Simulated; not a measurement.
# TlSnH3: from a guess to a relaxed structure, part 2 of 3

Where does this trial cell of TlSnH3 go when cell and atoms are let free?

DFT PBE, scalar-relativistic, plane waves, PAW.

### 4 Final relaxation

The end of the coarse run is made exact in the group found at a tolerance of 0.06 Å and reduced to its primitive cell.

Contents of input.yaml:

```yaml
crystal:
  lattice:
    - [4.5991200097, 0.0, 0.0]
    - [0.0, 4.5991200097, 0.0]
    - [0.0, 0.0, 7.5965177616]
  atoms:
    - { symbol: Tl, position: [0.5, 0.5, 0.7654916373] }
    - { symbol: Tl, position: [0.5, 0.5, 0.2345083627] }
    - { symbol: Sn, position: [0.0, 0.0, 0.2134639694] }
    - { symbol: Sn, position: [0.0, 0.0, 0.7865360306] }
    - { symbol: H, position: [0.4175204993, 0.0, 0.5] }
    - { symbol: H, position: [0.5824795007, 0.0, 0.5] }
    - { symbol: H, position: [0.0, 0.4175204993, 0.5] }
    - { symbol: H, position: [0.0, 0.5824795007, 0.5] }
    - { symbol: H, position: [0.5, 0.5, 0.5] }
    - { symbol: H, position: [0.0, 0.0, 0.5] }
basis:
  ecutwfc: 420
kpoints:
  mp_grid: { grid: [8, 8, 6] }
hamiltonian:
  xc: pbe
scf:
  occupations: { method: gaussian, width: 0.1 }
output:
  forces: true
  stress: true
  eigenvalues: true
relax:
  adjacent_minimum: "off"
  f_tol: 0.01
  max_steps: 80
  cell: { stress_tol: 0.05 }
```

Launch:

```sh
$ dft run input.yaml --threads 1 --pin off --max-ram 2560MiB --backend cpu --events-out ev --progress --plain --runs-dir out
```

The log of the run:

```text
Warning: RAYON_NUM_THREADS=1 ignored (pool sized by the plan → 1); use --threads N
[... 10 set-up lines as earlier in the session ...]
Crystal: 10 atoms, lattice volume = 160.681 Å³
Basis set: ecut = 420 eV, 3161 PW (Γ), exchange–correlation on 64×64×108 points (8 copies of the dense FFT grid, shifted against one another)
Bands: 40, of which v1, the nominal top of the filled ones, is band 30 counted from 1 (29 counted from 0)
[... 1 set-up line as earlier in the session ...]
Space group: P4/mmm (ITA 123), of the structure as read, at distance tolerance 5.4e-5 Å
k-points: 60 of 384
[... 10 set-up lines as earlier in the session ...]
SCF iter   1: F=—  HF=-35028.646696 eV  |F-HF|=—  |Δ(HF+E_count)|=         —  Δρ=2.74e-3  dr2=1.68e-2  ethr=1.77e-3  ⟨swp⟩=7.1  Hψ=11000  notcnv=0  defer=38
preconditioner: auto → Kerker (q_TF=auto, 2.315 Å⁻¹)  [metal: Δε(μ)=0.030 eV  Ē_g=16.234 eV  σ=0.100 eV  W_gap=0.17  n_scr=36 (ndim 8)  ℏωp=22.7 eV  f_vac=0.002  D(μ)=4.38/eV (n_scr^D=36)]
SCF iter   2: F=—  HF=-35028.644901 eV  |F-HF|=—  |Δ(HF+E_count)|=   1.79e-3  Δρ=1.70e-3  dr2=7.36e-3  ethr=2.81e-5  ⟨swp⟩=1.3  Hψ=2942  notcnv=0  defer=54
SCF iter   3: F=—  HF=-35028.645052 eV  |F-HF|=—  |Δ(HF+E_count)|=   1.50e-4  Δρ=6.00e-4  dr2=1.53e-3  ethr=1.23e-5  ⟨swp⟩=3.0  Hψ=4083  notcnv=0  defer=54
SCF iter   4: F=—  HF=-35028.644806 eV  |F-HF|=—  |Δ(HF+E_count)|=   2.45e-4  Δρ=2.51e-4  dr2=5.08e-4  ethr=2.55e-6  ⟨swp⟩=2.5  Hψ=4027  notcnv=0  defer=54
SCF iter   5: F=—  HF=-35028.644736 eV  |F-HF|=—  |Δ(HF+E_count)|=   7.06e-5  Δρ=1.06e-4  dr2=3.87e-5  ethr=8.46e-7  ⟨swp⟩=2.1  Hψ=2801  notcnv=0  defer=54
SCF iter   6: F=—  HF=-35028.644736 eV  |F-HF|=—  |Δ(HF+E_count)|=   2.18e-8  Δρ=2.93e-5  dr2=4.54e-6  ethr=6.45e-8  ⟨swp⟩=3.0  Hψ=4028  notcnv=0  defer=54
SCF iter   7: F=—  HF=-35028.644735 eV  |F-HF|=—  |Δ(HF+E_count)|=   5.96e-7  Δρ=1.08e-5  dr2=6.40e-7  ethr=7.56e-9  ⟨swp⟩=2.9  Hψ=3833  notcnv=0  defer=54
SCF iter   8: F=-35028.644735 eV  HF=-35028.644735 eV  |F-HF|=2.02e-8  |Δ(HF+E_count)|=   2.05e-8  Δρ=4.70e-6  dr2=6.50e-8  ethr=1.67e-10  ⟨swp⟩=9.0  Hψ=12693  notcnv=0
SCF 1 converged in 8 iterations: F = -35028.644735 eV  dr2 = 6.50e-8
relax step   1: F+E_penalty+E_count = -35028.64473508 eV  Δ(F+E_penalty+E_count) = +0.000e0 eV  max|allowed force component| = 1.050e-1 eV/Å  Δτ_max = 0.0000 Å  P = -0.091 GPa  Ω = 160.681 Å³  (8 SCF iters, dr2 threshold 1.00e-7 eV, accepted)
Crystal: 10 atoms, lattice volume = 157.230 Å³
Basis set: ecut = 420 eV, 3097 PW (Γ), exchange–correlation on 64×64×108 points (8 copies of the dense FFT grid, shifted against one another)
[... 2 set-up lines as earlier in the session ...]
iter 1 solved again at ethr=8.41e-5 eV; its pass at ethr=3.10e-3 eV (dr2=5.05e-2 eV) is discarded
SCF iter   1: F=—  HF=-35028.629492 eV  |F-HF|=—  |Δ(HF+E_count)|=         —  Δρ=4.95e-3  dr2=5.11e-2  ethr=8.41e-5  ⟨swp⟩=1.7  Hψ=13953  notcnv=0
preconditioner: auto → Kerker (q_TF=auto, 2.324 Å⁻¹)  [metal: Δε(μ)=0.032 eV  Ē_g=16.284 eV  σ=0.100 eV  W_gap=0.18  n_scr=36 (ndim 8)  ℏωp=22.9 eV  f_vac=0.000  D(μ)=3.84/eV (n_scr^D=28)]
SCF iter   2: F=—  HF=-35028.623523 eV  |F-HF|=—  |Δ(HF+E_count)|=   5.97e-3  Δρ=2.99e-3  dr2=2.31e-2  ethr=8.41e-5  ⟨swp⟩=1.0  Hψ=2400  notcnv=0
SCF iter   3: F=—  HF=-35028.619434 eV  |F-HF|=—  |Δ(HF+E_count)|=   4.09e-3  Δρ=5.63e-4  dr2=1.22e-3  ethr=3.85e-5  ⟨swp⟩=2.9  Hψ=3635  notcnv=0
SCF iter   4: F=—  HF=-35028.619318 eV  |F-HF|=—  |Δ(HF+E_count)|=   1.16e-4  Δρ=1.92e-4  dr2=2.48e-4  ethr=2.03e-6  ⟨swp⟩=2.6  Hψ=3659  notcnv=0
SCF iter   5: F=—  HF=-35028.619298 eV  |F-HF|=—  |Δ(HF+E_count)|=   1.99e-5  Δρ=9.42e-5  dr2=4.84e-5  ethr=4.14e-7  ⟨swp⟩=2.6  Hψ=3838  notcnv=0
SCF iter   6: F=—  HF=-35028.619296 eV  |F-HF|=—  |Δ(HF+E_count)|=   1.92e-6  Δρ=3.76e-5  dr2=5.53e-6  ethr=8.07e-8  ⟨swp⟩=2.7  Hψ=3975  notcnv=0
SCF iter   7: F=-35028.619295 eV  HF=-35028.619296 eV  |F-HF|=4.01e-7  |Δ(HF+E_count)|=   2.77e-7  Δρ=1.41e-5  dr2=9.53e-7  ethr=1.67e-9  ⟨swp⟩=8.1  Hψ=11040  notcnv=0
the search or the solves at the SCF's close seem to have found levels that the self-consistency loop had missed (the run counts 1). By its estimate they hold under 1e-12 electrons; where the run keeps them, the occupations were computed again with them
SCF 2 converged in 7 iterations: F = -35028.619295 eV  dr2 = 9.53e-7
relax step   2: F+E_penalty+E_count = -35028.61929543 eV  Δ(F+E_penalty+E_count) = +2.544e-2 eV  max|allowed force component| = 5.733e-1 eV/Å  Δτ_max = 0.1323 Å  P = +0.650 GPa  Ω = 157.230 Å³  energy of the carried Pulay correction = +2.398e-3 eV  (7 SCF iters, dr2 threshold 1.00e-6 eV, rejected (line search))
Crystal: 10 atoms, lattice volume = 163.825 Å³
Basis set: ecut = 420 eV, 3217 PW (Γ), exchange–correlation on 64×64×108 points (8 copies of the dense FFT grid, shifted against one another)
iter 1 solved again at ethr=3.94e-5 eV; its pass at ethr=3.10e-3 eV (dr2=2.36e-2 eV) is discarded
SCF iter   1: F=—  HF=-35028.677381 eV  |F-HF|=—  |Δ(HF+E_count)|=         —  Δρ=3.78e-3  dr2=2.48e-2  ethr=3.94e-5  ⟨swp⟩=2.2  Hψ=13280  notcnv=0
preconditioner: auto → Kerker (q_TF=auto, 2.308 Å⁻¹)  [metal: Δε(μ)=0.005 eV  Ē_g=16.197 eV  σ=0.100 eV  W_gap=0.03  n_scr=36 (ndim 8)  ℏωp=22.5 eV  f_vac=0.001  D(μ)=4.82/eV (n_scr^D=36)]
SCF iter   2: F=—  HF=-35028.673272 eV  |F-HF|=—  |Δ(HF+E_count)|=   4.11e-3  Δρ=2.21e-3  dr2=9.91e-3  ethr=3.94e-5  ⟨swp⟩=1.0  Hψ=2400  notcnv=0
SCF iter   3: F=—  HF=-35028.671208 eV  |F-HF|=—  |Δ(HF+E_count)|=   2.06e-3  Δρ=4.15e-4  dr2=5.09e-4  ethr=1.65e-5  ⟨swp⟩=2.6  Hψ=3838  notcnv=0
SCF iter   4: F=—  HF=-35028.671199 eV  |F-HF|=—  |Δ(HF+E_count)|=   9.14e-6  Δρ=1.30e-4  dr2=6.21e-5  ethr=8.49e-7  ⟨swp⟩=2.5  Hψ=3560  notcnv=0
SCF iter   5: F=—  HF=-35028.671203 eV  |F-HF|=—  |Δ(HF+E_count)|=   3.58e-6  Δρ=5.02e-5  dr2=8.37e-6  ethr=1.04e-7  ⟨swp⟩=2.0  Hψ=4153  notcnv=0
SCF iter   6: F=—  HF=-35028.671204 eV  |F-HF|=—  |Δ(HF+E_count)|=   1.11e-6  Δρ=1.63e-5  dr2=1.26e-6  ethr=1.40e-8  ⟨swp⟩=3.0  Hψ=4313  notcnv=0
SCF iter   7: F=—  HF=-35028.671204 eV  |F-HF|=—  |Δ(HF+E_count)|=   7.59e-7  Δρ=6.34e-6  dr2=2.52e-7  ethr=2.10e-9  ⟨swp⟩=2.6  Hψ=3831  notcnv=0
SCF iter   8: F=—  HF=-35028.671204 eV  |F-HF|=—  |Δ(HF+E_count)|=   2.49e-8  Δρ=2.91e-6  dr2=5.79e-8  ethr=4.21e-10  ⟨swp⟩=2.2  Hψ=3050  notcnv=0
SCF iter   9: F=—  HF=-35028.671204 eV  |F-HF|=—  |Δ(HF+E_count)|=  3.86e-10  Δρ=1.05e-6  dr2=6.10e-9  ethr=9.65e-11  ⟨swp⟩=2.4  Hψ=3115  notcnv=0
SCF iter  10: F=—  HF=-35028.671204 eV  |F-HF|=—  |Δ(HF+E_count)|=  7.06e-10  Δρ=3.79e-7  dr2=5.15e-10  ethr=1.02e-11  ⟨swp⟩=2.0  Hψ=3006  notcnv=0
SCF iter  11: F=-35028.671204 eV  HF=-35028.671204 eV  |F-HF|=2.18e-11  |Δ(HF+E_count)|=  1.16e-10  Δρ=1.36e-7  dr2=5.40e-11  ethr=1.00e-12  ⟨swp⟩=5.1  Hψ=7961  notcnv=0
SCF 3 converged in 11 iterations: F = -35028.671204 eV  dr2 = 5.40e-11
relax step   3: F+E_penalty+E_count = -35028.67120444 eV  Δ(F+E_penalty+E_count) = -2.647e-2 eV  max|allowed force component| = 6.733e-2 eV/Å  Δτ_max = 0.0561 Å  P = -0.464 GPa  Ω = 163.825 Å³  energy of the carried Pulay correction = -2.141e-3 eV  (11 SCF iters, accepted)
Crystal: 10 atoms, lattice volume = 160.935 Å³
Basis set: ecut = 420 eV, 3145 PW (Γ), exchange–correlation on 64×64×108 points (8 copies of the dense FFT grid, shifted against one another)
iter 1 solved again at ethr=2.50e-6 eV; its pass at ethr=3.10e-3 eV (dr2=1.50e-3 eV) is discarded
SCF iter   1: F=—  HF=-35028.679911 eV  |F-HF|=—  |Δ(HF+E_count)|=         —  Δρ=9.41e-4  dr2=1.62e-3  ethr=2.50e-6  ⟨swp⟩=2.5  Hψ=12342  notcnv=0
preconditioner: auto → Kerker (q_TF=auto, 2.315 Å⁻¹)  [metal: Δε(μ)=0.026 eV  Ē_g=16.213 eV  σ=0.100 eV  W_gap=0.15  n_scr=36 (ndim 8)  ℏωp=22.7 eV  f_vac=0.000  D(μ)=4.49/eV (n_scr^D=36)]
SCF iter   2: F=—  HF=-35028.679595 eV  |F-HF|=—  |Δ(HF+E_count)|=   3.16e-4  Δρ=5.52e-4  dr2=6.34e-4  ethr=2.50e-6  ⟨swp⟩=1.0  Hψ=2401  notcnv=0
SCF iter   3: F=—  HF=-35028.679449 eV  |F-HF|=—  |Δ(HF+E_count)|=   1.46e-4  Δρ=1.08e-4  dr2=3.61e-5  ethr=1.06e-6  ⟨swp⟩=2.0  Hψ=2958  notcnv=0
SCF iter   4: F=—  HF=-35028.679453 eV  |F-HF|=—  |Δ(HF+E_count)|=   3.87e-6  Δρ=3.68e-5  dr2=7.81e-6  ethr=6.02e-8  ⟨swp⟩=2.6  Hψ=3783  notcnv=0
SCF iter   5: F=—  HF=-35028.679453 eV  |F-HF|=—  |Δ(HF+E_count)|=   7.72e-8  Δρ=1.39e-5  dr2=1.62e-6  ethr=1.30e-8  ⟨swp⟩=2.7  Hψ=4105  notcnv=0
SCF iter   6: F=-35028.679453 eV  HF=-35028.679453 eV  |F-HF|=1.23e-7  |Δ(HF+E_count)|=   1.82e-7  Δρ=6.66e-6  dr2=2.35e-7  ethr=1.23e-9  ⟨swp⟩=6.5  Hψ=9864  notcnv=0
SCF 4 converged in 6 iterations: F = -35028.679453 eV  dr2 = 2.35e-7
relax step   4: F+E_penalty+E_count = -35028.67945294 eV  Δ(F+E_penalty+E_count) = -8.249e-3 eV  max|allowed force component| = 3.766e-2 eV/Å  Δτ_max = 0.0187 Å  P = -0.066 GPa  Ω = 160.935 Å³  energy of the carried Pulay correction = -1.747e-4 eV  (6 SCF iters, dr2 threshold 7.37e-7 eV, accepted)
Crystal: 10 atoms, lattice volume = 160.426 Å³
iter 1 solved again at ethr=4.02e-7 eV; its pass at ethr=3.10e-3 eV (dr2=2.41e-4 eV) is discarded
SCF iter   1: F=—  HF=-35028.680283 eV  |F-HF|=—  |Δ(HF+E_count)|=         —  Δρ=3.43e-4  dr2=2.65e-4  ethr=4.02e-7  ⟨swp⟩=3.0  Hψ=11398  notcnv=0
preconditioner: auto → Kerker (q_TF=auto, 2.316 Å⁻¹)  [metal: Δε(μ)=0.016 eV  Ē_g=16.234 eV  σ=0.100 eV  W_gap=0.09  n_scr=36 (ndim 8)  ℏωp=22.7 eV  f_vac=0.000  D(μ)=4.49/eV (n_scr^D=36)]
SCF iter   2: F=—  HF=-35028.680252 eV  |F-HF|=—  |Δ(HF+E_count)|=   3.16e-5  Δρ=1.85e-4  dr2=9.48e-5  ethr=4.02e-7  ⟨swp⟩=1.0  Hψ=2400  notcnv=0
SCF iter   3: F=—  HF=-35028.680233 eV  |F-HF|=—  |Δ(HF+E_count)|=   1.84e-5  Δρ=3.61e-5  dr2=8.37e-6  ethr=1.58e-7  ⟨swp⟩=2.1  Hψ=2851  notcnv=0
SCF iter   4: F=—  HF=-35028.680231 eV  |F-HF|=—  |Δ(HF+E_count)|=   2.67e-6  Δρ=1.54e-5  dr2=1.34e-6  ethr=1.40e-8  ⟨swp⟩=2.8  Hψ=4031  notcnv=0
SCF iter   5: F=—  HF=-35028.680230 eV  |F-HF|=—  |Δ(HF+E_count)|=   2.16e-7  Δρ=6.25e-6  dr2=2.59e-7  ethr=2.24e-9  ⟨swp⟩=2.4  Hψ=3197  notcnv=0
SCF iter   6: F=-35028.680230 eV  HF=-35028.680230 eV  |F-HF|=1.43e-8  |Δ(HF+E_count)|=   1.49e-9  Δρ=2.20e-6  dr2=3.31e-8  ethr=1.48e-10  ⟨swp⟩=6.6  Hψ=9298  notcnv=0
SCF 5 converged in 6 iterations: F = -35028.680230 eV  dr2 = 3.31e-8
relax step   5: F+E_penalty+E_count = -35028.68023027 eV  Δ(F+E_penalty+E_count) = -7.773e-4 eV  max|allowed force component| = 1.502e-2 eV/Å  Δτ_max = 0.0065 Å  P = +0.026 GPa  Ω = 160.426 Å³  energy of the carried Pulay correction = +1.756e-4 eV  (6 SCF iters, dr2 threshold 8.87e-8 eV, accepted)
Crystal: 10 atoms, lattice volume = 160.448 Å³
iter 1 solved again at ethr=2.02e-8 eV; its pass at ethr=3.10e-3 eV (dr2=1.21e-5 eV) is discarded
SCF iter   1: F=—  HF=-35028.680284 eV  |F-HF|=—  |Δ(HF+E_count)|=         —  Δρ=8.04e-5  dr2=8.49e-6  ethr=2.02e-8  ⟨swp⟩=3.0  Hψ=11746  notcnv=0
preconditioner: auto → Kerker (q_TF=auto, 2.316 Å⁻¹)  [metal: Δε(μ)=0.018 eV  Ē_g=16.235 eV  σ=0.100 eV  W_gap=0.10  n_scr=36 (ndim 8)  ℏωp=22.7 eV  f_vac=0.000  D(μ)=4.48/eV (n_scr^D=36)]
SCF iter   2: F=—  HF=-35028.680283 eV  |F-HF|=—  |Δ(HF+E_count)|=   1.33e-6  Δρ=4.31e-5  dr2=3.72e-6  ethr=1.42e-8  ⟨swp⟩=1.7  Hψ=2449  notcnv=0
SCF iter   3: F=—  HF=-35028.680283 eV  |F-HF|=—  |Δ(HF+E_count)|=   4.67e-7  Δρ=8.37e-6  dr2=7.82e-7  ethr=6.20e-9  ⟨swp⟩=1.9  Hψ=2524  notcnv=0
SCF iter   4: F=—  HF=-35028.680282 eV  |F-HF|=—  |Δ(HF+E_count)|=   1.35e-7  Δρ=3.55e-6  dr2=5.14e-8  ethr=1.30e-9  ⟨swp⟩=2.0  Hψ=2856  notcnv=0
SCF iter   5: F=-35028.680282 eV  HF=-35028.680282 eV  |F-HF|=2.72e-9  |Δ(HF+E_count)|=   6.06e-9  Δρ=1.57e-6  dr2=8.91e-9  ethr=3.58e-11  ⟨swp⟩=5.9  Hψ=8695  notcnv=0
SCF 6 converged in 5 iterations: F = -35028.680282 eV  dr2 = 8.91e-9
relax step   6: F+E_penalty+E_count = -35028.68028248 eV  Δ(F+E_penalty+E_count) = -5.221e-5 eV  max|allowed force component| = 4.019e-3 eV/Å  Δτ_max = 0.0015 Å  P = -0.002 GPa  Ω = 160.448 Å³  energy of the carried Pulay correction = +1.600e-4 eV  (5 SCF iters, dr2 threshold 2.15e-8 eV, accepted)
Basis set: ecut = 420 eV, 3145 PW (Γ), exchange–correlation on 64×64×100 points (8 copies of the dense FFT grid, shifted against one another)
[... 1 set-up line as earlier in the session ...]
iter 1 solved again at ethr=2.57e-7 eV; its pass at ethr=3.10e-3 eV (dr2=1.54e-4 eV) is discarded
SCF iter   1: F=—  HF=-35028.680170 eV  |F-HF|=—  |Δ(HF+E_count)|=         —  Δρ=1.21e-4  dr2=1.36e-6  ethr=2.57e-7  ⟨swp⟩=3.1  Hψ=16726  notcnv=0
SCF iter   2: F=—  HF=-35028.680334 eV  |F-HF|=—  |Δ(HF+E_count)|=   1.64e-4  Δρ=6.28e-5  dr2=3.85e-7  ethr=2.27e-9  ⟨swp⟩=2.3  Hψ=3918  notcnv=0
SCF iter   3: F=—  HF=-35028.680389 eV  |F-HF|=—  |Δ(HF+E_count)|=   5.50e-5  Δρ=1.91e-6  dr2=3.19e-9  ethr=6.41e-10  ⟨swp⟩=2.0  Hψ=3613  notcnv=0
SCF iter   4: F=—  HF=-35028.680389 eV  |F-HF|=—  |Δ(HF+E_count)|=   6.15e-9  Δρ=9.53e-7  dr2=1.00e-9  ethr=5.31e-12  ⟨swp⟩=2.0  Hψ=4140  notcnv=0
SCF iter   5: F=—  HF=-35028.680389 eV  |F-HF|=—  |Δ(HF+E_count)|=   1.25e-8  Δρ=1.97e-7  dr2=2.60e-10  ethr=1.67e-12  ⟨swp⟩=2.0  Hψ=4211  notcnv=0
SCF iter   6: F=-35028.680389 eV  HF=-35028.680389 eV  |F-HF|=0.00e0  |Δ(HF+E_count)|=  3.64e-11  Δρ=1.01e-7  dr2=4.33e-11  ethr=1.00e-12  ⟨swp⟩=5.8  Hψ=8236  notcnv=0
SCF 7 converged in 6 iterations: F = -35028.680389 eV  dr2 = 4.33e-11
relax step   7: F+E_penalty+E_count = -35028.68038947 eV  Δ(F+E_penalty+E_count) = -1.070e-4 eV  max|allowed force component| = 2.983e-3 eV/Å  Δτ_max = 0.0000 Å  P = -0.001 GPa  Ω = 160.448 Å³  stress off target by 1.16e-2 GPa  SCF on the basis re-selected at this cell (its energy is not comparable with the rows above)  (6 SCF iters)
basis re-selected at this cell: Δ(F+E_penalty+E_count) = -1.070e-4 eV, ΔP = +0.001 GPa vs the last step (what re-selecting the basis moved, of the pressure what is left beyond the Pulay correction that the steps carried, after the strain that the cell walked since its last selection, with what the two solves' SCF thresholds leave and, on support functions, any second-order correction that the steps lacked; it is no measure of the basis error at this ecutwfc). The dense FFT grid was sized anew with the basis: this SCF ran on 32×32×50 points, the steps before it on 32×32×54, so part of this shift can come from that change (see relax.cell in the input reference). This SCF's stress stands 1.16e-2 GPa from its target on what of the cell is left free (relax.cell.stress_tol is 5.00e-2 GPa) and its largest allowed force component is 2.98e-3 eV/Å (relax.f_tol is 1.00e-2 eV/Å): within both
SCF converged after 6 iterations
Free energy (F): -35028.680389 eV
Harris-Foulkes:  -35028.680389 eV  (|F-HF|=0.00e0)
Internal energy: -35028.658007 eV  (E = F + TS)
E sigma→0 (E₀):  -35028.669198 eV
Entropy (-TS):   -0.022383 eV (-2.238 meV/atom)
Fermi energy:    6.663174 eV
--- Per-component energies (eV) ---
  E_band       = -343.746285
  E_kinetic    = 1119.515844
  E_local      = -4293.500068  (includes V_loc(G=0)·N_el)
  E_nonlocal   = 578.318315
  E_hartree    = 2026.635064
  E_xc         = -1277.180276
  E_vxc        = -541.529810  (∫ρ·V_xc dr)
  E_paw        = -28604.042040  (= ΣΔE_a)
  E_vpaw       = -1259.813436  (= ΣTr[D̂ρ^β])
  E_aug_tail   = -0.007261  (compensation charges beyond the density's cutoff)
  E_ewald      = -4578.397586
  E_smearing   = -0.022383  (= −TS)
  E_closure    = 0.000000  (closes the sum)
  Σ components = -35028.680389   (vs F -35028.680389, Δ=0.00e0)
--- Forces (eV/Å), atoms counted from 1 ---
  atom   1  Tl     0.00000000    -0.00000000     0.00057630
  atom   2  Tl     0.00000000     0.00000000    -0.00057630
  atom   3  Sn    -0.00000000    -0.00000000    -0.00067112
  atom   4  Sn     0.00000000     0.00000000     0.00067112
  atom   5  H      0.00298271     0.00000000    -0.00000000
  atom   6  H     -0.00298271    -0.00000000     0.00000000
  atom   7  H     -0.00000000     0.00298271     0.00000000
  atom   8  H      0.00000000    -0.00298271    -0.00000000
  atom   9  H      0.00000000    -0.00000000     0.00000000
  atom  10  H     -0.00000000     0.00000000     0.00000000
  max |Σ_I F_I| component: 4.34e-19 eV/Å
--- Stress (GPa, compression-positive) ---
        0.004391       0.000000       0.000000
        0.000000       0.004391       0.000000
        0.000000       0.000000      -0.011650
  P = ⅓ Tr σ = -0.0010 GPa (-0.010 kbar)
--- Band table (eV; the first three rows and the last of 60) ---
  k-point 0: bands = ["-14.8523", "-14.7745", "-14.7745", "-14.7698", "-14.7638", "-14.7620", "-14.7557", "-14.7195", "-14.7195", "-14.6817", "-4.8853", "-4.5551", "-4.5419", "-4.5291", "-4.5291", "-4.5234", "-4.5202", "-4.4036", "-4.3758", "-4.3758", "-3.4322", "-0.6573", "-0.3124", "0.5581", "1.6267", "4.2389", "4.4032", "5.2112", "5.5724", "5.5724", "7.1865", "7.1865", "9.5617", "9.6519", "10.8932", "10.8932", "11.2953", "12.0877", "12.0877", "12.1887"]
  k-point 1: bands = ["-14.8488", "-14.7740", "-14.7740", "-14.7697", "-14.7638", "-14.7619", "-14.7558", "-14.7200", "-14.7200", "-14.6852", "-4.8529", "-4.5528", "-4.5413", "-4.5239", "-4.5232", "-4.5232", "-4.5225", "-4.4341", "-4.3820", "-4.3820", "-3.3751", "-1.2647", "0.3527", "0.5581", "1.6773", "3.6244", "4.6439", "5.6435", "5.6435", "5.8477", "7.0249", "7.0249", "8.0006", "11.1365", "11.1408", "11.1408", "11.3110", "12.1719", "12.1719", "12.4971"]
  k-point 2: bands = ["-14.8414", "-14.7730", "-14.7730", "-14.7696", "-14.7639", "-14.7617", "-14.7560", "-14.7210", "-14.7210", "-14.6928", "-4.7662", "-4.5465", "-4.5401", "-4.5288", "-4.5252", "-4.5167", "-4.5097", "-4.5097", "-4.3963", "-4.3963", "-3.2262", "-1.8544", "0.5585", "1.0522", "1.8164", "3.0180", "4.9090", "5.8433", "5.8433", "6.6266", "6.6665", "6.6665", "6.9834", "10.8325", "10.9363", "11.6933", "11.6933", "12.4187", "12.4187", "12.9400"]
  k-point 59: bands = ["-14.8348", "-14.7738", "-14.7738", "-14.7726", "-14.7667", "-14.7538", "-14.7485", "-14.7228", "-14.7228", "-14.6938", "-4.6846", "-4.6515", "-4.6242", "-4.5484", "-4.5160", "-4.5160", "-4.4728", "-4.4614", "-4.4384", "-4.4384", "-0.2810", "-0.2723", "-0.2723", "-0.1741", "0.4080", "0.8980", "4.0298", "4.0298", "4.9057", "6.0472", "6.0472", "6.4906", "6.5410", "8.8282", "12.0446", "12.0446", "14.1366", "14.7038", "14.7038", "15.3412"]
--- Relaxed structure (6 steps of the walk, 5 accepted, 1 SCFs on fresh bases) ---
  F+E_penalty+E_count = -35028.68038947 eV   max|allowed force component| = 2.983e-3 eV/Å   (the final SCF, on the basis selected at the relaxed cell)
  cell:  # Å, volume = 160.4483 Å³
    - [4.664788877798597, 6.517092299810067e-34, -4.073181278863972e-34]
    - [6.517092299810067e-34, 4.664788877798597, -4.887819224857551e-34]
    - [-1.0764493720972382e-33, -8.073371749119098e-34, 7.373454452511215]
  atoms:
    - { symbol: Tl, position: [0.49999999999999994, 0.49999999999999994, 0.7747105228363219] }
    - { symbol: Tl, position: [0.49999999999999994, 0.49999999999999994, 0.22528947716367778] }
    - { symbol: Sn, position: [4.7148244455389066e-21, 9.429648891081524e-21, 0.2092776896550494] }
    - { symbol: Sn, position: [4.714824445539776e-21, 9.429648891081775e-21, 0.7907223103449507] }
    - { symbol: H, position: [0.41892065238672443, 9.429648891083094e-21, 0.5] }
    - { symbol: H, position: [0.5810793476132754, 9.429648891083179e-21, 0.5] }
    - { symbol: H, position: [4.714824445541003e-21, 0.41892065238672443, 0.5] }
    - { symbol: H, position: [4.714824445540613e-21, 0.5810793476132754, 0.5] }
    - { symbol: H, position: [0.49999999999999994, 0.49999999999999994, 0.5] }
    - { symbol: H, position: [4.714824445538749e-21, 9.429648891082174e-21, 0.5] }
```

It took 2.2 min on 1 thread of Arm Neoverse V2, shared host; peak memory 0.58 GiB.

Step by step:

```
step  energy from step 1 (eV/cell)  largest force component (eV/Å)  pressure (GPa)  volume (Å³)
   1                        0.0000                          0.1050           -0.09       160.68
   2                        0.0254                          0.5733            0.65       157.23
   3                       -0.0265                          0.0673           -0.46       163.83
   4                       -0.0347                          0.0377           -0.07       160.94
   5                       -0.0355                          0.0150            0.03       160.43
   6                       -0.0355                          0.0040            0.00       160.45
   7                       -0.0357                          0.0030            0.00       160.45
```

Step 1 is the start. Step 7 repeats the geometry before it on a plane-wave basis chosen anew for that cell, so its energy need not be comparable with the rows above. Step 2 was tried and not accepted.

|  | before | after | change |
| --- | --- | --- | --- |
| a (Å) | 4.599 | 4.665 | +1.4 % |
| b (Å) | 4.599 | 4.665 | +1.4 % |
| c (Å) | 7.597 | 7.373 | -2.9 % |
| volume (Å³/atom) | 16.07 | 16.04 | -0.1 % |
| shortest distance (Å) | 0.759 | 0.756 | -0.3 % |
| space group (0.01 Å) | P4/mmm | P4/mmm | same |

The run keeps the 16 symmetry operations of the start, so it could not have lowered the symmetry.

[end of part 2 of 3]
